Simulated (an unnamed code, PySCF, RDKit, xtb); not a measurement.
# C2H5AlFGa: from the formula to a structure

Given the formula C2H5AlFGa and nothing else, which arrangement of the atoms is the most stable in the gas at 298.15 K, and what are its properties?

Plan: many cheap relaxations first (GFN2-xTB), then density-functional screening, relaxation at PBE0-D3(BJ)/pcseg-1, vibrations and a final energy. The numbers are computed, not measured.

7 further runs of the same task are left out: 7 set aside as unsound or not needed.

**1. Possible bonding patterns**

All bonding patterns within simple valence rules are listed by program: one Lewis structure each, at most two rings and one unusual centre or charged pair. O–O, O–halogen and N–halogen bonds and N–N–N chains are not drawn. That gives 53 candidates.

c019 [F][AlH][Ga]1[CH2][CH2]1; c050 F[C@H]1[AlH][C@@H]1[GaH2]; c055 C=[CH][Al]([F])[GaH2]; c117 [F][AlH]/[CH]=[CH]\[GaH2]; c191 C[C@]1(F)[AlH][GaH]1; c195 F/[C]([AlH2])=[CH]/[GaH2]; c233 [F][GaH][C@@H]1[CH2][AlH]1; c248 C=[CH][Ga]([F])[AlH2]; c262 C=[C]([GaH2])[AlH][F]; c265 [F][Al]1[CH2][C@@H]1[GaH2]; c270 [F][GaH]/[CH]=[CH]/[AlH2]; c308 C=[CH][GaH][AlH][F]; c348 [F][Ga]1[CH2][C@@H]1[AlH2]; c364 F[C@]1([GaH2])[CH2][AlH]1; c378 C[C@@H]1[AlH][Ga]1[F]; c390 [F][Ga]1[CH2][CH2][AlH]1; c406 [F][GaH][Al]1[CH2][CH2]1; c423 F[C@@H]1[GaH][C@@H]1[AlH2]; c425 C=[C](F)[AlH][GaH2]; c471 C=[CH][AlH][GaH][F]; c489 F/C=[CH]\[AlH][GaH2]; c511 [CH3][Al]1[GaH][C@@H]1F; c549 C=[C]([AlH2])[GaH][F]; c564 [F][GaH]/[CH]=[CH]\[AlH2]; c619 F[C@@H]1[CH2][AlH][GaH]1; c645 FC[C@@H]1[AlH][GaH]1; c653 F/[C]([AlH2])=[CH]\[GaH2]; c660 F[C@@H]1[AlH][C@@H]1[GaH2]; c680 C[C@@H]1[GaH][Al]1[F]; c685 [F][Ga]1[CH2][AlH][CH2]1; c710 F[C@@H]1[CH2][Ga]1[AlH2]; c713 F[C@@H]1[CH2][Al]1[GaH2]; c716 [CH3][Ga]1[CH2][Al]1[F]; c728 F/C=[CH]/[AlH][GaH2]; c729 [F][Al]1[CH2][CH2][GaH]1; c730 [F][AlH]/[CH]=[CH]/[GaH2]; c746 [F][AlH][C@@H]1[CH2][GaH]1; c765 F/C=[C](/[AlH2])[GaH2]; c774 [CH3][Ga]1[AlH][C@@H]1F; c776 F[C@@H]1[CH2][GaH][AlH]1; and 13 more.

Candidates are built by distance geometry, with a force field where one applies, in up to four conformers (letters a to d). 16 starts with atoms placed at random are added, to find patterns that the rules miss.

**2. First filter: tight binding**

All 89 starts are relaxed the same way. One of them, c019a (enumerated, embedded by distance geometry and UFF), in full:

The input, start.xyz:

```xyz
10
c019a
C      0.026788     0.684697    -2.109519
C      1.319587     0.006157    -1.695937
Al     0.382062    -1.308674     0.892876
F     -0.799902    -2.224544    -0.059453
Ga     0.166173    -1.211028    -0.874779
H      0.135828     0.242189     1.308349
H     -0.280495     1.389141    -1.274325
H     -0.784151    -0.046305    -2.255765
H      2.117784     0.692591    -1.658258
H      1.546029    -0.812032    -2.452293
```

On the command line:

```sh
xtb start.xyz --gfn 2 --opt
```

The log of the run (excerpt; [...] marks lines left out):

```text
* xtb version 6.7.1
[...]
          :  # basis functions                  37          :
[...]
          :  # electrons                        26          :
[...]
          :  Hamiltonian                  GFN2-xTB          :
[...]
          :  net charge                          0          :
          :  unpaired electrons                  0          :
[...]
   *** convergence criteria satisfied after 26 iterations ***
[...]
   *** GEOMETRY OPTIMIZATION CONVERGED AFTER 79 ITERATIONS ***
[...]
   *** convergence criteria satisfied after 3 iterations ***
[...]
         ::                     SUMMARY                     ::
         :::::::::::::::::::::::::::::::::::::::::::::::::::::
         :: total energy             -13.878375175863 Eh    ::
         :: gradient norm              0.000715459018 Eh/a0 ::
         :: HOMO-LUMO gap              2.107631437500 eV    ::
         ::.................................................::
         :: SCC energy               -13.980979254677 Eh    ::
         :: -> isotropic ES            0.047590578606 Eh    ::
         :: -> anisotropic ES          0.004314987327 Eh    ::
         :: -> anisotropic XC          0.000769451586 Eh    ::
         :: -> dispersion             -0.006118924283 Eh    ::
         :: repulsion energy           0.102604078814 Eh    ::
         :: add. restraining           0.000000000000 Eh    ::
         :: total charge              -0.000000000000 e     ::
         :::::::::::::::::::::::::::::::::::::::::::::::::::::
[...]
        13        2.0000           -0.3216326              -8.7521 (HOMO)
        14                         -0.2441785              -6.6444 (LUMO)
[...]
          | TOTAL ENERGY              -13.878375175863 Eh   |
          | GRADIENT NORM               0.000715459018 Eh/α |
          | HOMO-LUMO GAP               2.107631437500 eV   |
           -------------------------------------------------
[...]
```

**3. The minima found**

78 of the 89 relaxations converged; 15 ended on a minimum already found. 63 distinct structures remain, the lowest 22 here:

| label | start | SMILES after | spin | energy (kcal/mol) | note |
| --- | --- | --- | --- | --- | --- |
| c471b | drawn and random | [CH2][CH][AlH2][F][Ga] ‡ | singlet | 0.0 | bonds changed |
| c348a | drawn | [CH2][CH][AlH2]1[F][Ga]1 ‡ | singlet | 0.4 | bonds changed |
| c746a | drawn | [CH2][CH][AlH2]([F])[Ga] ‡ | singlet | 4.8 | bonds changed |
| c645a | drawn | [CH2][CH][AlH2]([F])[Ga] ‡ | singlet | 4.8 | bonds changed |
| c564a | drawn | [F][AlH2][CH2][CH][Ga] ‡ | singlet | 11.3 | bonds changed |
| c270a | drawn and random | [CH2][CH][AlH2][Ga][F] ‡ | singlet | 12.6 | bonds changed |
| c730a | drawn | [CH][CH].[F][AlH3][Ga] ‡ | singlet | 18.8 | fell apart |
| c680a | drawn | [CH3][CH]([Ga])[AlH][F] ‡ | singlet | 20.5 | bonds changed |
| c233a | drawn | [F][AlH][CH2][CH2][Ga] ‡ | singlet | 20.6 | bonds changed |
| c378a | drawn | [CH3][CH]([Ga])[AlH][F] ‡ | singlet | 21.2 | bonds changed |
| c019a | drawn | [F][AlH]1[CH2][CH2][Ga]1 ‡ | singlet | 21.9 | bonds changed |
| c489a | drawn | [CH][CH].[F][AlH3][Ga] ‡ | singlet | 23.8 | fell apart |
| c406b | drawn | [F][AlH]1([Ga])[CH2][CH2]1 ‡ | singlet | 25.2 | bonds changed |
| c716a | drawn | [CH3][Al]([F])[CH2][Ga] ‡ | singlet | 26.4 | bonds changed |
| c619b | drawn | [CH2][CH][AlH]([F])[GaH] ‡ | singlet | 26.9 | bonds changed |
| c927b | drawn and random | [CH][CH][AlH3].[F][Ga] ‡ | singlet | 28.2 | loosely bound |
| c854a | drawn | [CH][C][AlH2][F][Ga].[H][H] ‡ | singlet | 29.6 | fell apart |
| c741 | random | [CH][C][AlH2]1[F][Ga]1.[H][H] ‡ | singlet | 30.9 | fell apart |
| c406a | drawn | [CH3][CH2][Al]1[F][Ga]1 ‡ | singlet | 32.6 | bonds changed |
| c004 | random | [CH][C]1[Ga][AlH2]1[F].[H][H] ‡ | singlet | 35.3 | fell apart |
| c699 | random | [CH][C][AlH2]([F])[Ga].[H][H] ‡ | singlet | 37.2 | fell apart |
| c893 | random | [CH3][CH2][Al].[F][Ga] ‡ | singlet | 40.6 | fell apart |

‡ marks the bonded skeleton alone, with all bonds drawn single: no Lewis structure was assigned that passes a check against the bond lengths.

**4. Screening with a density functional**

A choice of the minima (the low ones first, few conformers of a pattern, up to a cap) and the lowest that fell apart get a single point at r2SCAN-D4/def2-SVP on the tight-binding geometry, and one at HF/STO-3G for comparison. The lowest singlets are also tried as triplets at the same geometry (label ending in t). The first, c471b:

The input, input.yaml:

```yaml
crystal:
  periodic: [false, false, false]
  atoms:
    - symbol: C
      position_ang: [-0.732663, -0.246044, -0.169989]
    - symbol: C
      position_ang: [-0.171507, 0.408483, 0.853870]
    - symbol: Al
      position_ang: [1.453748, 1.561979, 0.436475]
    - symbol: F
      position_ang: [2.728042, 0.271199, 0.712865]
    - symbol: Ga
      position_ang: [2.140396, -1.146872, -0.673200]
    - symbol: H
      position_ang: [-0.412805, -0.035519, -1.193278]
    - symbol: H
      position_ang: [-1.578872, -0.921462, -0.081672]
    - symbol: H
      position_ang: [-0.609334, 0.197490, 1.834105]
    - symbol: H
      position_ang: [1.946709, 2.751156, 1.288045]
    - symbol: H
      position_ang: [1.610407, 1.595735, -1.168893]
basis:
  gaussian:
    orbitals: def2-SVP
hamiltonian:
  xc: {name: r2SCAN}
  dispersion: d4
scf:
  lower_state_search: "off"
```

On the command line:

```sh
dft run input.yaml --threads 2 --pin off --max-ram 4350MiB --events-out events.jsonl --progress --plain --runs-dir runs
```

The log of the run (excerpt; [...] marks lines left out):

```text
Warning: RAYON_NUM_THREADS=2 ignored (pool sized by the plan → 2); use --threads N
Functional definition: r2SCAN
  name "r2SCAN"
[...]
1302 factors; their error is unknown
[...]
mean field -63832.39471591 eV, -2345.7972386585 hartree, gradient 6.5e-6 eV, S^2 0.000000; 0 other end points of the search recorded, 0 dependent functions left out
reference -63832.39472930 eV, -2345.7972391507 hartree; 35, 35 occupied and 82, 82 virtual orbitals, 1302 factors
Total energy: -63832.45788226 eV, -2345.7995599791 hartree
Checks for a lower state left out: stability, starts, cluster_reference, orbital_swaps, neighbouring_geometries, increment
```

Wall time 2.1 s (2 threads of Arm Neoverse V2, shared host).

Relative energies in kcal/mol, each column from its lowest structure that stays in one piece:

| label | SMILES | spin | GFN2-xTB | HF/STO-3G | r2SCAN-D4/def2-SVP |
| --- | --- | --- | --- | --- | --- |
| c716a | [CH3][Al]([F])[CH2][Ga] ‡ | singlet | 26.4 | 0.0 | 0.0 |
| c406a | [CH3][CH2][Al]1[F][Ga]1 ‡ | singlet | 32.6 | 34.4 | 19.4 |
| c378a | [CH3][CH]([Ga])[AlH][F] ‡ | singlet | 21.2 | 23.9 | 19.8 |
| c680a | [CH3][CH]([Ga])[AlH][F] ‡ | singlet | 20.5 | 25.2 | 20.2 |
| c348a | [CH2][CH][AlH2]1[F][Ga]1 ‡ | singlet | 0.4 | 42.0 | 21.2 |
| c233a | [F][AlH][CH2][CH2][Ga] ‡ | singlet | 20.6 | 9.7 | 21.9 |
| c471b | [CH2][CH][AlH2][F][Ga] ‡ | singlet | 0.0 | 44.5 | 22.3 |
| c406b | [F][AlH]1([Ga])[CH2][CH2]1 ‡ | singlet | 25.2 | 47.3 | 23.3 |
| c746a | [CH2][CH][AlH2]([F])[Ga] ‡ | singlet | 4.8 | 83.1 | 25.4 |
| c019a | [F][AlH]1[CH2][CH2][Ga]1 ‡ | singlet | 21.9 | 20.3 | 25.8 |
| c645a | [CH2][CH][AlH2]([F])[Ga] ‡ | singlet | 4.8 | 84.2 | 26.0 |
| c564a | [F][AlH2][CH2][CH][Ga] ‡ | singlet | 11.3 | 44.1 | 34.3 |
| c406at | [CH3][CH2][Al]1[F][Ga]1 ‡ | triplet | – | – | 43.8 |
| c619b | [CH2][CH][AlH]([F])[GaH] ‡ | singlet | 26.9 | 69.9 | 44.4 |
| c270a | [CH2][CH][AlH2][Ga][F] ‡ | singlet | 12.6 | 65.0 | 49.2 |
| c716at | [CH3][Al]([F])[CH2][Ga] ‡ | triplet | – | – | 52.7 |
| c378at | [CH3][CH]([Ga])[AlH][F] ‡ | triplet | – | – | 65.7 |
| c730a | [CH][CH].[F][AlH3][Ga] ‡ | singlet | 18.8 | 159.1 | 75.3 |
| c927b | [CH][CH][AlH3].[F][Ga] ‡ | singlet | 28.2 | 142.4 | 92.7 |

‡ marks the bonded skeleton alone, with all bonds drawn single: no Lewis structure was assigned that passes a check against the bond lengths.

**5. Patterns that tight binding lost**

Some ordinary bonding patterns rearranged or fell apart under GFN2-xTB. Their starts are relaxed at r2SCAN-D4/def2-SVP instead (label ending in r). The first, c019ar:

The input, input.yaml:

```yaml
crystal:
  periodic: [false, false, false]
  atoms:
    - {symbol: C, position_ang: [0.026788, 0.684697, -2.109519]}
    - {symbol: C, position_ang: [1.319587, 0.006157, -1.695937]}
    - {symbol: Al, position_ang: [0.382062, -1.308674, 0.892876]}
    - {symbol: F, position_ang: [-0.799902, -2.224544, -0.059453]}
    - {symbol: Ga, position_ang: [0.166173, -1.211028, -0.874779]}
    - {symbol: H, position_ang: [0.135828, 0.242189, 1.308349]}
    - {symbol: H, position_ang: [-0.280495, 1.389141, -1.274325]}
    - {symbol: H, position_ang: [-0.784151, -0.046305, -2.255765]}
    - {symbol: H, position_ang: [2.117784, 0.692591, -1.658258]}
    - {symbol: H, position_ang: [1.546029, -0.812032, -2.452293]}
basis:
  gaussian: {orbitals: def2-SVP}
total_charge: 0
hamiltonian: {xc: r2scan, dispersion: d4}
scf: {lower_state_search: off}
relax: {f_tol: 0.01}
```

On the command line:

```sh
dft run input.yaml --threads 2 --pin off --max-ram 4350MiB --events-out events.jsonl --progress --plain --runs-dir runs
```

The log of the run (excerpt; [...] marks lines left out):

```text
Warning: RAYON_NUM_THREADS=2 ignored (pool sized by the plan → 2); use --threads N
[...]
[... 2 set-up lines as earlier in the session ...]
[...]
1302 factors; their error is unknown
[...]
mean field -63820.93997088 eV, -2345.3762845432 hartree, gradient 4.7e-6 eV, S^2 0.000000; 0 other end points of the search recorded, 0 dependent functions left out
[...]
reference -63820.93998294 eV, -2345.3762849861 hartree; 35, 35 occupied and 82, 82 virtual orbitals, 1302 factors
[...]
Atom 6 at     0.081735     1.671319    -1.132443 Å, force    -0.000373     0.000226     0.000403 eV/Å
Atom 7 at    -0.980760     0.205241    -1.575158 Å, force    -0.002762     0.003300     0.002395 eV/Å
Atom 8 at     2.033056     0.585781    -2.277266 Å, force    -0.000262    -0.000117     0.000577 eV/Å
Atom 9 at     0.973858    -0.896046    -2.667531 Å, force     0.001123    -0.000421    -0.000574 eV/Å
Dipole moment:     0.204964     0.318985    -0.305951 e Å
Checks for a lower state left out: stability, starts, cluster_reference, orbital_swaps, neighbouring_geometries, increment
```

Wall time 85 s (2 threads of Arm Neoverse V2, shared host).

Energies at r2SCAN-D4/def2-SVP after that relaxation, from the lowest structure of the screen (which was not relaxed at this level):

| label | SMILES | spin | energy (kcal/mol) |
| --- | --- | --- | --- |
| c019ar | [CH2][CH2].[H]1[Al][F][Ga]1 ‡ | singlet | 37.1 |
| c050ar | [F][CH][CH]1[AlH2][H][Ga]1 ‡ | singlet | 69.4 |
| c117ar | [F][AlH]1[H][GaH][CH][CH]1 ‡ | singlet | 25.0 |
| c191ar | [CH3][C]1([AlH2])[F][Ga]1 ‡ | singlet | 77.7 |

‡ marks the bonded skeleton alone, with all bonds drawn single: no Lewis structure was assigned that passes a check against the bond lengths.

[end of part 1 of 3]
